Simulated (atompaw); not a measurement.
# Pseudopotential generation for V: PAW (atompaw), PBEsol

Aim: build the potential from the settings below, then test how well it stands in for the atom: scattering, ghost states and the plane-wave cutoff that it needs.

The numbers are computed with atompaw 4.2.0.5 (PBEsol, scalar-relativistic, spin-unpolarised reference atom).

## (1) The atom and the settings

The settings as typed:

* element: vanadium (V, Z = 23)
* type: PAW
* frozen core: [Ne]
* valence charge: 13
* reference configuration: 3s2 3p6 3d3 4s2 4p0
* partial waves: 3s (bound): rc 1.45 bohr; 4s (bound): rc 1.40 bohr; 3p (bound): rc 1.70 bohr; 4p (bound, empty): rc 1.70 bohr; 3d (bound): rc 1.35 bohr; 3d channel at 0.55 Ry: rc 1.35 bohr; 4f channel at 0.5 Ry: rc 1.70 bohr
* local potential: bessel scheme, radius 1.65 bohr
* core correction: smooth core density matched at 1.42 bohr
* augmentation charge: besselshape compensation charge, radius 1.50 bohr; PAW radius 1.70 bohr; waves and projectors: custom polynom vanderbiltortho

An earlier all-electron run gives the scale for the radii.

All-electron outer shells of the reference configuration (PBEsol, scalar-relativistic, ld1.x):

| shell | level (eV) | outermost node (bohr) | outermost maximum (bohr) |
| --- | --- | --- | --- |
| 2s | -601.89 | 0.09 | 0.26 |
| 2p | -502.79 | – | 0.21 |
| 3s | -70.03 | 0.38 | 0.82 |
| 3p | -43.95 | 0.35 | 0.84 |
| 3d | -5.18 | – | 0.90 |
| 4s | -4.72 | 1.17 | 2.76 |
| 4p | -1.43 | 1.30 | 3.63 |

## (2) Generation

The input, V.input:

```
V 23
GGA-PBESOL scalarrelativistic loggrid 1500 logderivrange -7 5 301
4 4 3 0 0 0
4 1 0
3 2 3
0 0 0
c
c
v
v
c
v
v
v
3
1.70 1.50 1.65 1.42
n
n
y
0.55
n
y
0.5
n
custom polynom vanderbiltortho besselshape
bessel
1.45
1.40
1.70
1.70
1.35
1.35
1.70
PWSCFOUT
UPFDX 0.0125d0 UPFXMIN -7.d0 UPFZMESH 23.d0
END
```

On the command line:

```bash
atompaw < V.input > V.log
```

The output, the file V (summary file):

```text
 Completed calculations for V (AE)

 Exchange-correlation type: GGA, Perdew-Burke-Ernzerhof modified (PBEsol)

 Radial integration grid is logarithmic 
 r0 =   3.5730895E-04 h =   8.2181060E-03   n =      1500 rmax =   8.0000000E+01

 Scalar relativistic calculation

 AEatom converged in  35 iterations
   nz     =  23.00
   delta  =       2.433955343484E-17

 All Electron Orbital energies:         
  n  l      occupancy      energy
  1  0      2.0000000E+00 -3.9383379E+02
  2  0      2.0000000E+00 -4.4238037E+01
  3  0      2.0000000E+00 -5.1474524E+00
  4  0      2.0000000E+00 -3.4662216E-01
  2  1      6.0000000E+00 -3.6954370E+01
  3  1      6.0000000E+00 -3.2300390E+00
  4  1      0.0000000E+00 -1.0476633E-01
  3  2      3.0000000E+00 -3.8101352E-01

 Total energy
   Total                    :    -1895.97038659044074

 ---
 Completed calculations for V (SC)

 Exchange-correlation type: GGA, Perdew-Burke-Ernzerhof modified (PBEsol)

 Radial integration grid is logarithmic 
 r0 =   3.5730895E-04 h =   8.2181060E-03   n =      1500 rmax =   8.0000000E+01

 Scalar relativistic calculation

 SCatom converged in   1 iterations
   nz     =  23.00
   delta  =       6.449565296340E-18

 Valence Electron Orbital energies:         
  n  l      occupancy      energy
   3  0      2.0000000E+00 -5.1474524E+00
   4  0      2.0000000E+00 -3.4662216E-01
   3  1      6.0000000E+00 -3.2300390E+00
   4  1      0.0000000E+00 -1.0476633E-01
   3  2      3.0000000E+00 -3.8101352E-01

 Total energy
   Total                    :    -1895.97038659052942
   Valence                  :     -211.34083375936436

 PAW parameters: 
       lmax =            3
         rc =    1.7087266190663031     
        irc =         1032
   rc_shape =    1.5105131127728970     
    rc_vloc =    1.6534582669708091     
    rc_core =    1.4260503846436274     
   Vloc: truncated form - Vps(r)=A.sin(qr)/r for r<rc
   Projector type: polynomial pseudization + Vanderbilt ortho.
   Bessel compensation charge shape zeroed at   1.5105E+00

 Number of basis functions     7
 No.   n  nodes  l      Energy         Cp coeff         Occ
  1    3    2    0   -0.5147452E+01 -0.2153477E+01  0.2000000E+01
  2    4    3    0   -0.3466222E+00 -0.6866934E+02  0.2000000E+01
  3    3    1    1   -0.3230039E+01  0.2221476E+02  0.6000000E+01
  4    4    2    1   -0.1047663E+00  0.1221370E+04  0.0000000E+00
  5    3    0    2   -0.3810135E+00 -0.1089972E+03  0.3000000E+01
  6  999    1    2    0.5500000E+00 -0.1648646E+01  0.0000000E+00
  7  999    0    3    0.5000000E+00 -0.8071193E+01  0.0000000E+00

 Eigenvalues of overlap operator (in the basis of projectors):
    1        5.60879489E-02
    2        5.66396027E-01
    3        2.06339352E+00
    4        1.26412069E+01
    5        3.59850631E+01
    6        2.68365892E+02
    7        1.53169276E+03

 Orbital leakage outside PAW augmentation regions
   orb  is_core?  %out_of_sphere
   1 0    T           0.00
   2 0    T           0.00
   3 0    F           3.40
   4 0    F          94.04
   2 1    T           0.00
   3 1    F           6.54
   4 1    F          97.75
   3 2    F          28.85

 Summary of PAW energies
   Total valence energy     :   -211.34083190613359
   Smooth energy            :     86.96602734049122
   One center               :   -298.30685924662481
   Smooth kinetic           :     39.87472782920600
   Vloc energy              :     29.77614836105368
   Smooth exch-corr         :    -12.42930295854255
   One-center xc            :    -75.70467663945033
```

Wall time 15 s (1 thread, shared host).

All-electron and pseudo partial waves u(r) = r·R(r), from the program's wave files:

```
r (bohr)    3s AE   3s PS    4p AE    4p PS
   0.065   0.1872  0.1738   0.0543  -0.0016
   0.131  -0.3502  0.3461   0.1024  -0.0065
   0.196  -0.5961  0.5079   0.1012  -0.0142
   0.262  -0.5218  0.6603   0.0642  -0.0245
   0.327  -0.2623  0.7955   0.0113  -0.0365
   0.392   0.0639  0.9132  -0.0442  -0.0497
   0.458   0.3867  1.0128  -0.0946  -0.0634
   0.523   0.6572  1.0898  -0.1341  -0.0764
   0.588   0.8659  1.1451  -0.1623  -0.0881
   0.654   1.0132  1.1792  -0.1792  -0.0978
   0.719   1.1006  1.1918  -0.1854  -0.1045
   0.785   1.1406  1.1847  -0.1825  -0.1078
   0.850   1.1421  1.1600  -0.1722  -0.1071
   0.915   1.1154  1.1204  -0.1560  -0.1023
   0.981   1.0678  1.0674  -0.1349  -0.0930
   1.046   1.0075  1.0059  -0.1107  -0.0797
   1.112   0.9382  0.9370  -0.0838  -0.0623
   1.177   0.8660  0.8654  -0.0556  -0.0417
   1.242   0.7930  0.7928  -0.0266  -0.0182
   1.308   0.7202  0.7201   0.0033   0.0078
   1.373   0.6512  0.6512   0.0327   0.0348
   1.438   0.5860  0.5860   0.0618   0.0626
   1.504   0.5243  0.5243   0.0907   0.0909
   1.569   0.4683  0.4683   0.1183   0.1184
   1.635   0.4161  0.4161   0.1455   0.1455
   1.700   0.3695  0.3695   0.1712   0.1712
```

## (3) Logarithmic derivatives

Taken from the files of the generation run. The phase is arctan(r·u′/u) with u = r·R, unwrapped, with energies in Ry. A pole is an energy at which the radial function vanishes at the test radius. The pseudo phase is shifted by a multiple of π to meet the all-electron one at the reference energy. Levels narrower than the energy grid can be missing from the poles. The last column is the largest difference on the grid between −1 and +1 Ry.

| channel | radius (bohr) | reference (Ry) | poles AE | poles PS | window around the reference with phases within 0.05 rad (Ry) | largest difference near zero (rad) |
| --- | --- | --- | --- | --- | --- | --- |
| s | 1.71 | -0.35 | -4.59 | -4.59 | the whole range | 0.001 |
| p | 1.71 | -0.10 | -2.47 | -2.47 | the whole range | 0.000 |
| d | 1.71 | -0.38 | 0.81 | 0.81 | below 4.9 | 0.000 |
| f | 1.71 | 0.50 | none | none | below 4.3 | 0.000 |

Phases (rad) along the scan:

```
E (Ry)    s AE    s PS    p AE    p PS
 -7.00   1.208   1.207   1.294   1.295
 -6.52   1.125   1.125   1.274   1.274
 -6.04   0.913   0.912   1.247   1.247
 -5.56  -0.149  -0.150   1.208   1.208
 -5.08  -1.333  -1.333   1.148   1.148
 -4.60  -1.569  -1.569   1.035   1.036
 -4.12  -1.661  -1.661   0.747   0.747
 -3.64  -1.714  -1.714  -0.317  -0.317
 -3.16  -1.753  -1.753  -1.258  -1.258
 -2.68  -1.786  -1.786  -1.514  -1.514
 -2.20  -1.817  -1.817  -1.623  -1.623
 -1.72  -1.849  -1.849  -1.688  -1.688
 -1.24  -1.885  -1.885  -1.736  -1.736
 -0.76  -1.925  -1.925  -1.777  -1.777
 -0.28  -1.974  -1.974  -1.816  -1.816
  0.20  -2.037  -2.037  -1.856  -1.856
  0.68  -2.120  -2.120  -1.901  -1.901
  1.16  -2.236  -2.237  -1.955  -1.955
  1.64  -2.409  -2.412  -2.023  -2.023
  2.12  -2.671  -2.680  -2.115  -2.114
  2.60  -3.047  -3.067  -2.245  -2.243
  3.08  -3.479  -3.507  -2.443  -2.438
  3.56  -3.836  -3.865  -2.750  -2.739
  4.04  -4.079  -4.105  -3.178  -3.159
  4.52  -4.238  -4.261  -3.619  -3.597
  5.00  -4.346  -4.368  -3.946  -3.926
```

## (4) Plane-wave convergence, by spherical Bessel functions

This step uses the generator's waves and projectors in a separate script. Basis: spherical Bessel functions vanishing at 20 bohr, q² up to the cutoff; potential fixed at the reference.

All-electron valence levels (Ry): 3s -5.1475, 4s -0.3466, 3p -3.2300, 4p -0.1048, 3d -0.3810. The lowest levels of each channel (Ry) by cutoff; the last column sums, over occupied levels, occupation times the distance from the level at 400 Ry. A positive value at high cutoff is not a bound level.

```
cutoff (Ry)     s #1     s #2     p #1     p #2     d #1    f #1  Σ f·Δε (mRy)
          8  -4.7526  -0.2982  -2.0359  -0.0543   0.0449  0.1073        9329.0
         12  -5.0419  -0.3317  -2.8218  -0.0860   0.0404  0.1073        3954.6
         18  -5.1382  -0.3451  -3.1856  -0.1024  -0.0022  0.1073        1424.7
         25  -5.1467  -0.3465  -3.2278  -0.1046  -0.1541  0.1073         696.2
         35  -5.1470  -0.3466  -3.2287  -0.1047  -0.3377  0.1073         138.9
         45  -5.1473  -0.3466  -3.2298  -0.1047  -0.3757  0.1073          17.8
         50  -5.1474  -0.3466  -3.2299  -0.1047  -0.3791  0.1073           6.4
         55  -5.1474  -0.3466  -3.2300  -0.1047  -0.3794  0.1073           5.4
         70  -5.1474  -0.3466  -3.2300  -0.1047  -0.3799  0.1073           3.7
         90  -5.1475  -0.3466  -3.2300  -0.1047  -0.3808  0.1073           0.6
        110  -5.1475  -0.3466  -3.2300  -0.1047  -0.3809  0.1073           0.3
        400  -5.1475  -0.3466  -3.2300  -0.1047  -0.3810  0.1073           0.0
```

The sum stays within 10 mRy from 50 Ry and within 1 mRy from 90 Ry. The sum leaves out empty levels, which can need more. Ghost test: no level below the all-electron spectrum of its channel (s, p, d, f tested).

## (5) What came out

```
                                                quantity                                      value
               cutoffs for 10 and 1 mRy, occupied levels                            50 Ry and 90 Ry
                                            bound ghosts                                 none found
largest phase difference near zero energy, channels read                                  0.001 rad
         lowest eigenvalue of the overlap (Bessel basis)                                  0.577 (s)
        share of valence orbitals outside the PAW sphere  3s 3 %, 4s 94 %, 3p 7 %, 4p 98 %, 3d 29 %
                                                UPF file                                    written
```

What this shows: By its cutoff, 50 Ry for the looser tolerance, it is of middling hardness. The slowest occupied level is 3d: taken alone it needs 80 Ry to come within 1 mRy, against 40 Ry for 3p. The Bessel-basis test finds no level below the valence levels. Near zero energy the phases of the channels with partial waves agree within 0.001 rad. All of this concerns the isolated atom, not yet a solid.
